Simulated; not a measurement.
# Th in [Rn] 7s2 7p2: an all-electron calculation

Wanted: eigenvalues, radial structure and energy terms of neutral thorium.

The numbers are computed with a radial shooting solver on a logarithmic mesh, Libxc functionals (scalar-relativistic Kohn-Sham, SCAN, spin-polarised, spherical densities, finite nucleus; open shells are filled with parallel spins first), except any that are marked as measured or tabulated.

### Step 1. What is computed

* element: thorium (Z = 90)
* charge: 0
* electrons: 90
* configuration: [Rn] 7s2 7p2
* nuclear rms radius: 5.7848 fm

Outer shells as boxes (Hund's rule):

Th
```
[Rn] core
7s [↑↓]
7p [↑ ][↑ ][  ]
```

In the logs a row gives level, spin channel, occupation and eigenvalue; Etot, Ekin, Encl (electron-nucleus), Eh (Hartree) and Exc are energies, all in hartree; err is the last residual, it the number of iterations.

### Step 2. The run

Input:

```text
Z 90
configuration [Rn] 7s2 7p2 6d0
relativity scalar-relativistic
functional scan,scan
spin polarised
nucleus finite rms 5.7848 fm
c 137.035999084
```

On the command line:

```sh
$ python run_ks.py task.json out
```

This one command runs every case of the session in turn.

Standard output:

```text
1s      1   1.0000       -4043.78455761
2s      1   1.0000        -751.35388723
2p      1   3.0000        -629.03450131
3s      1   1.0000        -189.04479331
3p      1   3.0000        -154.73505653
3d      1   5.0000        -123.78992445
4s      1   1.0000         -47.97560700
4p      1   3.0000         -36.71141960
4d      1   5.0000         -24.95216217
4f      1   7.0000         -12.40964960
5s      1   1.0000         -10.73846954
5p      1   3.0000          -7.31424176
5d      1   5.0000          -3.58223597
6s      1   1.0000          -1.90526422
6p      1   3.0000          -1.05222802
7s      1   1.0000          -0.26015279
7p      1   2.0000          -0.11733770
6d      1   0.0000          -0.22967671
1s      2   1.0000       -4043.78427338
2s      2   1.0000        -751.35371097
2p      2   3.0000        -629.03420895
3s      2   1.0000        -189.04454196
3p      2   3.0000        -154.73476893
3d      2   5.0000        -123.78961242
4s      2   1.0000         -47.97528562
4p      2   3.0000         -36.71113813
4d      2   5.0000         -24.95176920
4f      2   7.0000         -12.40912472
5s      2   1.0000         -10.73838420
5p      2   3.0000          -7.31447484
5d      2   5.0000          -3.58146001
6s      2   1.0000          -1.89658763
6p      2   3.0000          -1.04935938
7s      2   1.0000          -0.23407113
7p      2   0.0000          -0.06252642
6d      2   0.0000          -0.22536825
Etot -26437.303177214217
Ekin 30784.4762745623
Encl -66623.30750581875
Eh 9856.228770969094
Exc -454.70071692685974
err 5.168934973673231e-06
it 31
```

It took 1.6 s on 1 thread of Intel Xeon Platinum 8259CL at 2.50GHz, shared host; peak memory 0.24 GiB.

Residual by iteration: 7.6e+00, 4.6e+00, 9.7e-01, 8.7e-02, 2.7e-02, 1.4e-02, 1.2e-02, 1.1e-02, 1.1e-02, 5.6e-03, 1.4e-02, 1.1e-02, 5.0e-03, 6.3e-03, 1.5e-03, 1.3e-03, 2.6e-04, 1.0e-04, 6.3e-05, 5.6e-05, 6.2e-05, 4.5e-05, 3.8e-05, 3.4e-05, 2.7e-05, 2.1e-05, 1.8e-05, 1.3e-05, 9.4e-06, 5.2e-06.

### Step 3. Shells

Sizes of the orbitals, from the radial functions (bohr):

```csv
level,occupation,energy (eV),<r>,outermost maximum (interpolated),90 % within,nodes
1s up,1,-110037,0.01410,0.00845,0.0261,0
1s down,1,-110037,0.01410,0.00845,0.0261,0
2s up,1,-20445,0.05920,0.0499,0.0924,1
2s down,1,-20445,0.05920,0.0499,0.0924,1
2p up,3,-17116.9,0.05486,0.0424,0.0897,0
2p down,3,-17116.9,0.05486,0.0424,0.0897,0
3s up,1,-5144.2,0.1526,0.141,0.224,2
3s down,1,-5144.2,0.1526,0.141,0.224,2
3p up,3,-4210.6,0.1564,0.143,0.234,1
3p down,3,-4210.5,0.1564,0.143,0.234,1
3d up,5,-3368.5,0.1423,0.117,0.220,0
3d down,5,-3368.5,0.1423,0.117,0.220,0
4s up,1,-1305.5,0.3316,0.315,0.474,3
4s down,1,-1305.5,0.3316,0.315,0.474,3
4p up,3,-998.97,0.3560,0.335,0.514,2
4p down,3,-998.96,0.3560,0.335,0.514,2
4d up,5,-678.98,0.3705,0.339,0.549,1
4d down,5,-678.97,0.3705,0.339,0.549,1
4f up,7,-337.68,0.3703,0.297,0.576,0
4f down,7,-337.67,0.3703,0.297,0.576,0
5s up,1,-292.21,0.6985,0.660,0.985,4
5s down,1,-292.21,0.6986,0.660,0.985,4
5p down,3,-199.04,0.7846,0.733,1.12,3
5p up,3,-199.03,0.7847,0.733,1.12,3
5d up,5,-97.478,0.9288,0.831,1.35,2
5d down,5,-97.456,0.9283,0.831,1.35,2
6s up,1,-51.845,1.532,1.41,2.17,5
6s down,1,-51.609,1.535,1.41,2.17,5
6p up,3,-28.633,1.842,1.66,2.63,4
6p down,3,-28.555,1.851,1.67,2.65,4
7s up,1,-7.079,3.908,3.45,5.62,6
7s down,1,-6.369,3.667,3.30,5.24,6
6d up,0,-6.250,2.887,2.28,4.43,3
6d down,0,-6.133,2.754,2.31,4.12,3
7p up,2,-3.193,4.986,4.42,7.16,5
7p down,0,-1.701,4.635,4.09,6.62,5
```

Radial density 4πr²ρ:

```csv
r (bohr),4πr²ρ (e/bohr)
0.000560,8.814
0.000912,17.37
0.00149,32.74
0.00242,57.66
0.00394,91.12
0.00642,121.5
0.0105,127.6
0.0170,113.9
0.0278,139.1
0.0452,175.5
0.0737,139.2
0.120,168.3
0.195,105.5
0.318,118.7
0.519,47.62
0.845,28.96
1.38,10.47
2.24,3.472
3.65,1.308
5.95,0.4759
9.70,0.02128
```

Electron localisation function: r (bohr), ELF and a bar.

```
 0.000560  1.00 ##############################
 0.000912  1.00 ##############################
  0.00149  1.00 ##############################
  0.00242  1.00 ##############################
  0.00394  1.00 ##############################
  0.00642  0.98 #############################
   0.0105  0.85 #########################
   0.0170  0.39 ############
   0.0278  0.50 ###############
   0.0452  0.74 ######################
   0.0737  0.36 ###########
    0.120  0.69 #####################
    0.195  0.32 ##########
    0.318  0.71 #####################
    0.519  0.33 ##########
    0.845  0.65 ###################
     1.38  0.42 #############
     2.24  0.41 ############
     3.65  0.46 ##############
     5.95  0.74 ######################
     9.70  0.07 ##
```

Radial Coulomb (F) and exchange (G) integrals, eV:

```csv
integral,shells,value
F0,"7p, 7p",4.919
F2,"7p, 7p",2.732
F0,"7p, 7s",5.432
G1,"7p, 7s",3.239
F0,"7p, 6p",6.152
F2,"7p, 6p",1.481
G0,"7p, 6p",0.246
G2,"7p, 6p",0.342
F0,"7p, 6s",6.245
G1,"7p, 6s",0.432
```

X-ray form factor f at sin θ/λ (1/Å): 0.05: 87.78, 0.15: 79.01, 0.25: 70.96, 0.4: 60.12, 0.6: 49.15, 1: 34.35, 1.5: 23.38.

### Step 4. Results

```
                        quantity                   value
                    total energy     -26437.3032 hartree
exchange-correlation share of it                  1.72 %
                            −T/E                  1.1644
          highest occupied level        7p up, -3.193 eV
    most extended occupied level  7p up, <r> = 4.99 bohr
 radius at density 0.001 e/bohr³               6.02 bohr
    maxima of the radial density                       4
```

7 principal shells are occupied and 4 maxima appear in the radial density; where shells overlap, one shows as a shoulder or not at all. Relativity lifts −T/E to 1.164. This is not the tabulated ground configuration, so its levels and sizes aren't those of the ground state, and no measured value stands beside it.
